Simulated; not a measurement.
# GeSb2Te4: relaxing cell and atoms

Aim: for GeSb2Te4, one run (relaxing cell and atoms).

Program: an electronic-structure code. Level of theory: DFT r2SCAN+rVV10, scalar-relativistic, plane waves, PAW. These are calculated values, not measurements.

### Step 1. The structure to begin with

It takes space group R-3m (No. 166, trigonal). The conventional cell has a = 4.240 Å, b = 4.240 Å, c = 39.510 Å, α = 90.00°, β = 90.00°, γ = 120.00°. Around Te (site symmetry 3m) lie 3 Sb at 2.99 Å. Around Sb (site symmetry 3m) lie 6 Te at 2.99 Å. Te (site symmetry 3m) is surrounded by 3 Ge at 2.99 Å and 3 Sb at 2.99 Å. Around Ge (site symmetry -3m) lie 6 Te at 2.99 Å.

Coordinates:

```cif
data_structure
_symmetry_space_group_name_H-M 'R-3m:H'
_symmetry_Int_Tables_number 166
_cell_length_a 4.2400
_cell_length_b 4.2400
_cell_length_c 39.5100
_cell_angle_alpha 90.000
_cell_angle_beta 90.000
_cell_angle_gamma 120.000
_cell_volume 615.13
loop_
_atom_site_label
_atom_site_type_symbol
_atom_site_symmetry_multiplicity
_atom_site_Wyckoff_symbol
_atom_site_fract_x
_atom_site_fract_y
_atom_site_fract_z
_atom_site_occupancy
Te1 Te 6 c 0.00000 0.00000 0.36940 1
Sb1 Sb 6 c 0.00000 0.00000 0.07960 1
Te2 Te 6 c 0.66667 0.33333 0.12313 1
Ge1 Ge 3 b 0.33333 0.66667 0.16667 1
```

### Step 2. Relaxing cell and atoms: GeSb2Te4, no spin

Input file input.yaml:

```yaml
crystal:
  lattice:
    - [4.24, 0.0, 0.0]
    - [-2.12, 3.671947712, 0.0]
    - [-2.12, 1.2239825707, 13.17]
  atoms:
    - { symbol: Te, position: [0.0, 0.0, 0.0] }
    - { symbol: Sb, position: [0.7101999494, 0.2898000506, 0.1305998481] }
    - { symbol: Te, position: [0.4203998988, 0.5796001012, 0.2611996963] }
    - { symbol: Ge, position: [0.1305998481, 0.8694001519, 0.3917995444] }
    - { symbol: Te, position: [0.8407997975, 0.1592002025, 0.5223993926] }
    - { symbol: Sb, position: [0.5509997469, 0.4490002531, 0.6529992407] }
    - { symbol: Te, position: [0.2611996963, 0.7388003037, 0.7835990888] }
scf:
  occupations: { method: gaussian, width: 0.02 }
  n_extra_bands: 8
output:
  forces: true
  stress: true
  eigenvalues: true
  write_density: true
  write_potential: true
  elf: true
  volumetric_format: npy
kpoints:
  mp_grid: { grid: [9, 9, 3] }
hamiltonian:
  xc: r2scan
  dispersion: rvv10
relax:
  f_tol: 0.003
  max_steps: 80
  cell: { stress_tol: 0.03 }
```

Run with:

```bash
dft run input.yaml --threads 8 --pin off --max-ram 24576MiB --backend cpu --events-out ev --progress --plain --runs-dir out
```

Standard output:

```text
Warning: crystal.symmetry: narrowed to the stabiliser of the k-point mesh — unitary ops 12 → 4; excluded 8 operations that carry a point of the 9×9×3 mesh (shift [0, 0, 0]) off the mesh (the run samples exactly the mesh kpoints.mp_grid names, as under crystal.symmetry.detect: false, and its converged state has the mesh's symmetry, not the crystal's; ε∞, the Born charges and the force constants of a linear response (`dielectric:` by the response, `phonons.method: dfpt`) are averaged over those of the crystal's operations that the state keeps within a tolerance, where `mesh_tensors`, `unaveraged_element` or `gamma_mean_max_change_ev_ang2` stands beside them; a row that `dielectric.field_direction` solves alone is averaged likewise, with nothing beside; a Γ-centred mesh of equal divisions is mapped onto itself by every operation and keeps the whole group, as does a half-shifted one under kpoints.further_shifts: images)
Warning: RAYON_NUM_THREADS=8 ignored (pool sized by the plan → 8); use --threads N
scf.n_extra_bands = 8 over 54 filled bands (N_el = 108.0): the run solves 62 bands
Engine: dft, x86_64-unknown-linux-gnu
Pseudopotentials: kind: paw
Pseudopotential: Te, paw, valence charge 16, recommended cutoff 500 eV (meta_gga), Te.paw
Pseudopotential: Sb, paw, valence charge 15, recommended cutoff 500 eV (meta_gga), Sb.paw
Pseudopotential: Ge, paw, valence charge 14, recommended cutoff 500 eV (meta_gga), Ge.paw
Functional definition: r2SCAN+rVV10
  parameter k0 = 0.174
  parameter k1 = 0.065
  parameter a1 = 4.9479
  exchange = r2scan_x(k0 = k0, k1 = k1, a1 = a1)
  correlation = r2scan_c + rvv10(11.95, 0.0093)
Crystal: 7 atoms, lattice volume = 205.044 Å³
Basis set: ecut = 500 eV, 5239 PW (Γ), exchange–correlation on 144×144×480 points (64 copies of the dense FFT grid, shifted against one another)
Bands: 62, of which v1, the nominal top of the filled ones, is band 54 counted from 1 (53 counted from 0)
Symmetry: 4 space group operations
k-points: 70 of 243
Non-local potential: Te, projectors of the file, l = 0: 2, l = 1: 2, l = 2: 2, l = 3: 2
Non-local potential: Sb, projectors of the file, l = 0: 2, l = 1: 2, l = 2: 2, l = 3: 2
Non-local potential: Ge, projectors of the file, l = 0: 2, l = 1: 2, l = 2: 3, l = 3: 1
PAW form: soft (Blöchl's): semilocal exchange-correlation on the pseudo side does not see the compensation charge
rVV10 density: all electrons in the spheres
PAW frozen core: Te, regenerated for the run's functional (the file was generated under x = pbe(κ = 0.804, μ = 0.2195149727645171), c = pbe(β = 0.06672455060314922))
PAW frozen core: Sb, regenerated for the run's functional (the file was generated under x = pbe(κ = 0.804, μ = 0.2195149727645171), c = pbe(β = 0.06672455060314922))
PAW frozen core: Ge, regenerated for the run's functional (the file was generated under x = pbe(κ = 0.804, μ = 0.2195149727645171), c = pbe(β = 0.06672455060314922))
PAW one-centre angular grid: Te, 590 points (default); XC on 160 Gauss nodes
PAW one-centre angular grid: Sb, 590 points (default); XC on 160 Gauss nodes
PAW one-centre angular grid: Ge, 590 points (default); XC on 160 Gauss nodes
Initial density: superposition of atomic densities (neutral atoms: chi_scale 0, normalization atom), corrected by the library's trained network
Initial wavefunctions: pseudopotential atomic-orbital guess
Functional: x = r2scan, c = r2scan + rvv10(b = 11.95, C = 0.0093); τ floored in thin density (d = 2e-4 eV/Å³)
SCF iter   1: F=—  HF=-45267.608471 eV  |F-HF|=—  |Δ(HF+E_count)|=         —  Δρ=3.67e-3  dr2=3.41e-2  dr2_τ=4.23e-3  ethr=1.77e-3  ⟨swp⟩=7.3  Hψ=16674  notcnv=0
preconditioner: auto → Resta (q_TF=auto, 2.452 Å⁻¹)  ε∞=4.6  [insulator: Δε(μ)=0.314 eV  Ē_g=8.375 eV  σ=0.020 eV  W_gap=1.00  n_scr=58 (ndim 8)  ℏωp=16.0 eV  f_vac=0.015  D(μ)=0.00/eV (n_scr^D=0)  ε∞_Penn≈4.6]
SCF iter   2: F=—  HF=-45267.657639 eV  |F-HF|=—  |Δ(HF+E_count)|=   4.92e-2  Δρ=1.90e-3  dr2=7.99e-3  dr2_τ=1.22e-4  ethr=3.16e-5  ⟨swp⟩=3.0  Hψ=7468  notcnv=0  defer=183
SCF iter   3: F=—  HF=-45267.658850 eV  |F-HF|=—  |Δ(HF+E_count)|=   1.21e-3  Δρ=1.04e-3  dr2=3.33e-3  dr2_τ=3.78e-5  ethr=7.39e-6  ⟨swp⟩=2.1  Hψ=5380  notcnv=0  defer=183
SCF iter   4: F=—  HF=-45267.659522 eV  |F-HF|=—  |Δ(HF+E_count)|=   6.72e-4  Δρ=4.04e-4  dr2=2.76e-3  dr2_τ=9.15e-6  ethr=3.09e-6  ⟨swp⟩=2.0  Hψ=5389  notcnv=0  defer=183
SCF iter   5: F=—  HF=-45267.659324 eV  |F-HF|=—  |Δ(HF+E_count)|=   1.98e-4  Δρ=1.20e-4  dr2=2.27e-5  dr2_τ=6.84e-7  ethr=2.56e-6  ⟨swp⟩=2.0  Hψ=5660  notcnv=0  defer=183
SCF iter   6: F=—  HF=-45267.659341 eV  |F-HF|=—  |Δ(HF+E_count)|=   1.74e-5  Δρ=4.01e-5  dr2=3.25e-6  dr2_τ=7.01e-8  ethr=2.11e-8  ⟨swp⟩=2.0  Hψ=5837  notcnv=0  defer=183
SCF iter   7: F=—  HF=-45267.659343 eV  |F-HF|=—  |Δ(HF+E_count)|=   1.58e-6  Δρ=8.72e-6  dr2=2.30e-7  dr2_τ=3.57e-9  ethr=3.01e-9  ⟨swp⟩=2.0  Hψ=5837  notcnv=0  defer=183
SCF iter   8: F=-45267.659343 eV  HF=-45267.659343 eV  |F-HF|=8.73e-10  |Δ(HF+E_count)|=   6.28e-8  Δρ=2.62e-6  dr2=1.57e-8  dr2_τ=2.39e-10  ethr=9.26e-11  ⟨swp⟩=14.9  Hψ=32713  notcnv=0
SCF 1 converged in 8 iterations: F = -45267.659343 eV  dr2 = 1.57e-8
relax step   1: F+E_penalty+E_count = -45267.65934303 eV  Δ(F+E_penalty+E_count) = +0.000e0 eV  max|allowed force component| = 1.213e0 eV/Å  Δτ_max = 0.0000 Å  P = +3.326 GPa  Ω = 205.044 Å³  (8 SCF iters, dr2 threshold 1.00e-7 eV, accepted)
[... from here on, the SCF cycles and remarks between the steps are left out ...]
relax step   2: F+E_penalty+E_count = -45267.87325368 eV  Δ(F+E_penalty+E_count) = -2.139e-1 eV  max|allowed force component| = 7.296e-1 eV/Å  Δτ_max = 0.1945 Å  P = -0.965 GPa  Ω = 220.237 Å³  energy of the carried Pulay correction = -1.635e-3 eV  (10 SCF iters, dr2 threshold 7.00e-7 eV, accepted)
relax step   3: F+E_penalty+E_count = -45268.00161329 eV  Δ(F+E_penalty+E_count) = -1.284e-1 eV  max|allowed force component| = 1.052e-1 eV/Å  Δτ_max = 0.0968 Å  P = -0.483 GPa  Ω = 216.740 Å³  energy of the carried Pulay correction = -1.269e-3 eV  (8 SCF iters, dr2 threshold 7.00e-7 eV, accepted)
relax step   4: F+E_penalty+E_count = -45268.01121215 eV  Δ(F+E_penalty+E_count) = -9.599e-3 eV  max|allowed force component| = 6.986e-2 eV/Å  Δτ_max = 0.0622 Å  P = +0.049 GPa  Ω = 216.025 Å³  energy of the carried Pulay correction = -1.193e-3 eV  (9 SCF iters, dr2 threshold 7.00e-7 eV, accepted)
relax step   5: F+E_penalty+E_count = -45268.01267073 eV  Δ(F+E_penalty+E_count) = -1.459e-3 eV  max|allowed force component| = 5.373e-2 eV/Å  Δτ_max = 0.0105 Å  P = +0.039 GPa  Ω = 216.450 Å³  energy of the carried Pulay correction = -1.238e-3 eV  (7 SCF iters, dr2 threshold 3.05e-7 eV, accepted)
relax step   6: F+E_penalty+E_count = -45268.01298592 eV  Δ(F+E_penalty+E_count) = -3.152e-4 eV  max|allowed force component| = 2.319e-2 eV/Å  Δτ_max = 0.0151 Å  P = -0.101 GPa  Ω = 217.189 Å³  energy of the carried Pulay correction = -1.316e-3 eV  (8 SCF iters, dr2 threshold 1.80e-7 eV, accepted)
relax step   7: F+E_penalty+E_count = -45268.01335942 eV  Δ(F+E_penalty+E_count) = -3.735e-4 eV  max|allowed force component| = 2.479e-3 eV/Å  Δτ_max = 0.0107 Å  P = +0.022 GPa  Ω = 216.382 Å³  energy of the carried Pulay correction = -1.231e-3 eV  (7 SCF iters, dr2 threshold 5.87e-8 eV, accepted)
relax step   8: F+E_penalty+E_count = -45268.01336166 eV  Δ(F+E_penalty+E_count) = -2.240e-6 eV  max|allowed force component| = 1.844e-4 eV/Å  Δτ_max = 0.0022 Å  P = +0.001 GPa  Ω = 216.540 Å³  energy of the carried Pulay correction = -1.248e-3 eV  (7 SCF iters, dr2 threshold 2.26e-9 eV, accepted)
relax step   9: F+E_penalty+E_count = -45268.01499585 eV  Δ(F+E_penalty+E_count) = -1.634e-3 eV  max|allowed force component| = 2.090e-4 eV/Å  Δτ_max = 0.0000 Å  P = +0.008 GPa  Ω = 216.540 Å³  stress off target by 1.23e-2 GPa  SCF on the basis re-selected at this cell (its energy is not comparable with the rows above)  (8 SCF iters)
basis re-selected at this cell: Δ(F+E_penalty+E_count) = -1.634e-3 eV, ΔP = +0.007 GPa vs the last step (what re-selecting the basis moved, of the pressure what is left beyond the Pulay correction that the steps carried, after the strain that the cell walked since its last selection, with what the two solves' SCF thresholds leave and, on support functions, any second-order correction that the steps lacked; it is no measure of the basis error at this ecutwfc). This SCF's stress stands 1.23e-2 GPa from its target on what of the cell is left free (relax.cell.stress_tol is 3.00e-2 GPa) and its largest allowed force component is 2.09e-4 eV/Å (relax.f_tol is 3.00e-3 eV/Å): within both
SCF converged after 8 iterations
Free energy (F): -45268.014996 eV
Harris-Foulkes:  -45268.014996 eV  (|F-HF|=1.46e-11)
Internal energy: -45268.014996 eV  (E = F + TS)
E sigma→0 (E₀):  -45268.014996 eV
Fermi energy:    9.368313 eV
--- Per-component energies (eV) ---
  E_band       = -1611.814061
  E_kinetic    = 1239.557211
  E_local      = -11145.510347  (includes V_loc(G=0)·N_el)
  E_nonlocal   = -102.885160
  E_hartree    = 5978.517212
  E_xc         = -769.903536
  E_vxc        = -715.949066  (∫ρ·V_xc dr)
  E_paw        = -29975.192229  (= ΣΔE_a)
  E_vpaw       = -2889.035936  (= ΣTr[D̂ρ^β])
  E_aug_tail   = 0.000104  (compensation charges beyond the density's cutoff)
  E_vtau       = 44.974683  (kinetic-family band-sum trace: ∫τ·v_τ [+ j·A + Jᵃ·Aᵃ] dr)
  E_ewald      = -10493.663980
  E_core_change = 1.065730  (= ΣΔE_core)
  E_smearing   = -0.000000  (= −TS)
  E_closure    = 0.000000  (closes the sum)
  Σ components = -45268.014996   (vs F -45268.014996, Δ=0.00e0)
--- Forces (eV/Å), atoms counted from 1 ---
  atom   1  Te     0.00001547    -0.00000893    -0.00003124
  atom   2  Sb    -0.00000746     0.00000431     0.00008104
  atom   3  Te     0.00001044    -0.00000603     0.00020897
  atom   4  Ge     0.00000000     0.00000000     0.00000000
  atom   5  Te    -0.00001044     0.00000603    -0.00020897
  atom   6  Sb     0.00000746    -0.00000431    -0.00008104
  atom   7  Te    -0.00001547     0.00000893     0.00003124
  max |Σ_I F_I| component: 4.07e-20 eV/Å
--- Stress (GPa, compression-positive) ---
        0.005807       0.000050       0.000019
        0.000050       0.005865      -0.000011
        0.000019      -0.000011       0.012339
  P = ⅓ Tr σ = 0.0080 GPa (0.080 kbar)
--- Band table (eV; the first three rows and the last of 70) ---
  k-point 0: bands = ["-28.7868", "-28.7868", "-28.7856", "-28.7856", "-28.7759", "-28.7759", "-28.7745", "-28.7744", "-28.7702", "-28.7702", "-28.6104", "-28.6100", "-28.6086", "-28.6085", "-28.6077", "-28.6076", "-28.5900", "-28.5900", "-28.5898", "-28.5898", "-21.3843", "-21.3843", "-21.3843", "-21.3843", "-21.3820", "-21.3820", "-21.3799", "-21.3799", "-21.3799", "-21.3799", "-16.4054", "-16.4054", "-16.3981", "-16.3954", "-16.3954", "-4.6656", "-4.2651", "-3.6971", "-2.6726", "-0.1665", "1.3320", "2.7665", "6.6159", "6.9700", "6.9703", "7.0097", "7.0104", "7.0295", "7.5002", "7.5008", "7.6721", "7.6724", "8.4097", "8.9978", "9.7515", "9.7520", "9.9067", "10.1476", "10.1477", "10.4506", "11.7664", "11.7679"]
[... 3 lines left out ...]
--- Relaxed structure (8 steps of the walk, 8 accepted, 1 SCFs on fresh bases) ---
  F+E_penalty+E_count = -45268.01499585 eV   max|allowed force component| = 2.090e-4 eV/Å   (the final SCF, on the basis selected at the relaxed cell)
  cell:  # Å, volume = 216.5400 Å³
    - [4.259849958030531, -0.00011988526417611633, 7.456193985140006e-7]
    - [-2.1300288026995817, 3.689078337332427, -7.45624066918273e-7]
    - [-2.1299572709177084, 1.2297314037441773, 13.779486502730748]
  atoms:
    - { symbol: Te, position: [0.000257835865233674, -0.00025783586523367907, 0.0008808788256721885] }
    - { symbol: Sb, position: [0.7081102177253847, 0.2918897822746156, 0.12443388687877563] }
    - { symbol: Te, position: [0.42332581000039643, 0.5766741899996037, 0.2700264678702408] }
    - { symbol: Ge, position: [0.13059984814285716, 0.8694001518571426, 0.3917995444142857] }
    - { symbol: Te, position: [0.8378738862853179, 0.16212611371468214, 0.5135726209583306] }
    - { symbol: Sb, position: [0.5530894785603295, 0.44691052143967025, 0.6591652019497957] }
    - { symbol: Te, position: [0.2609418604204803, 0.7390581395795195, 0.782718210002899] }
```

Wall time 3.8 min (8 threads of Intel Xeon Platinum 8259CL at 2.50GHz (Skylake/Cascade Lake), shared host); peak memory 2.2 GiB.

Relaxation path:

| step | E - E(step 1) (eV/cell) | largest force component (eV/Å) | pressure (GPa) | volume (Å³) |
| --- | --- | --- | --- | --- |
| 1 | 0.0000 | 1.2125 | 3.33 | 205.04 |
| 2 | -0.2139 | 0.7296 | -0.97 | 220.24 |
| 3 | -0.3423 | 0.1052 | -0.48 | 216.74 |
| 4 | -0.3519 | 0.0699 | 0.05 | 216.03 |
| 5 | -0.3533 | 0.0537 | 0.04 | 216.45 |
| 6 | -0.3536 | 0.0232 | -0.10 | 217.19 |
| 7 | -0.3540 | 0.0025 | 0.02 | 216.38 |
| 8 | -0.3540 | 0.0002 | 0.00 | 216.54 |
| 9 | -0.3557 | 0.0002 | 0.01 | 216.54 |

Step 1 is the start. Step 9 repeats the geometry before it on a plane-wave basis chosen anew for that cell, so its energy need not be comparable with the rows above.

Lengths and angles in the start's conventional setting:

|  | before | after | change |
| --- | --- | --- | --- |
| a (Å) | 4.240 | 4.260 | +0.5 % |
| b (Å) | 4.240 | 4.260 | +0.5 % |
| c (Å) | 39.510 | 41.338 | +4.6 % |
| volume (Å³/atom) | 29.29 | 30.93 | +5.6 % |
| shortest distance (Å) | 2.992 | 2.977 | -0.5 % |
| space group (0.01 Å) | R-3m | R-3m | same |

The maps below are laid out on this run's own conventional cell (a, b, c = 4.260, 4.260, 41.338 Å).

Density in a lattice plane of the grid's cell (edges 4.26 and 41.34 Å, at 0.000 of the third edge), which holds Te and Sb and Ge.

Values in e/Å³, 12 rows by 6 columns:
```
 0.02  0.05  0.20  0.35  0.20  0.05
15.03  2.01  0.20  0.06  0.20  2.01
 0.07  0.08  0.19  0.29  0.18  0.09
 0.07  0.09  0.19  0.29  0.19  0.09
 0.22  0.18  0.20  0.25  0.20  0.18
 0.03  0.06  0.20  0.33  0.19  0.06
12.88  1.70  0.19  0.06  0.19  1.71
 0.02  0.05  0.19  0.34  0.19  0.05
 7.86  1.10  0.20  0.08  0.20  1.10
 0.09  0.10  0.19  0.30  0.19  0.10
 0.04  0.06  0.19  0.31  0.18  0.06
17.55  2.36  0.20  0.06  0.20  2.36
```
Columns run along the first of these edges and rows up along the second, over one cell in 6 and 12 even steps from the bottom left corner. Atoms in the plane (fractional): Te at (1.00, 0.00), Sb at (1.00, 0.71), Te at (1.00, 0.42), Ge at (1.00, 0.13), Te at (0.00, 0.84), Sb at (0.00, 0.55), Te at (0.00, 0.26).

ELF in the same plane.

Ten even steps from ' ' (0.00) to '@' (0.67):
```
    ++@@++  
  ..**%%**..
..####..####
**----++----
..::%%@@%%::
  ==++::++==
  ..##@@##..
  ::@@@@@@::
  --++..++==
  ::%%@@%%::
%%%%======%%
##@@==--==@@
  ..##@@##..
%%--..--..--
  **%%::%%**
    ==**==  
++**++##++**
++==%%@@%%==
....==**==..
--++%%..%%++
```
Columns run along the first of these edges and rows up along the second, over one cell in 6 and 20 even steps from the bottom left corner. Atoms in the plane (fractional): Te at (1.00, 0.00), Sb at (1.00, 0.71), Te at (1.00, 0.42), Ge at (1.00, 0.13), Te at (0.00, 0.84), Sb at (0.00, 0.55), Te at (0.00, 0.26).

Both are smooth fields of the valence electrons: close to the nuclei they are not physical.

Outside the cores ELF peaks at 0.74 beside Te, off the lines to its neighbours, 1.3 Å from Te; 0.68 on the Te–Sb line, 1.3 Å from Te; 0.66 on the Te–Ge line, 1.3 Å from Te.

### Step 3. Summary of results

| step | volume (Å³/atom) | pressure (GPa) | energy (eV) | gap on the mesh (eV) | time |
| --- | --- | --- | --- | --- | --- |
| 2 | 30.93 | 0.0 | -45268.015 | 0.44 | 3.8 min |

```
                           quantity                                                                        value
relaxed cell, step 2 (conventional)  a = 4.260 Å, b = 4.260 Å, c = 41.338 Å, α = 90.00°, β = 90.00°, γ = 120.00°
```

**Reading.** Spin-orbit coupling is left out, which matters for the bands of Sb, Te.

These are semilocal Kohn-Sham gaps, which aren't the measured quantity. Such gaps usually fall short of the measured ones; spin-orbit coupling, left out here, narrows gaps with Sb, Te, so the two errors partly cancel.
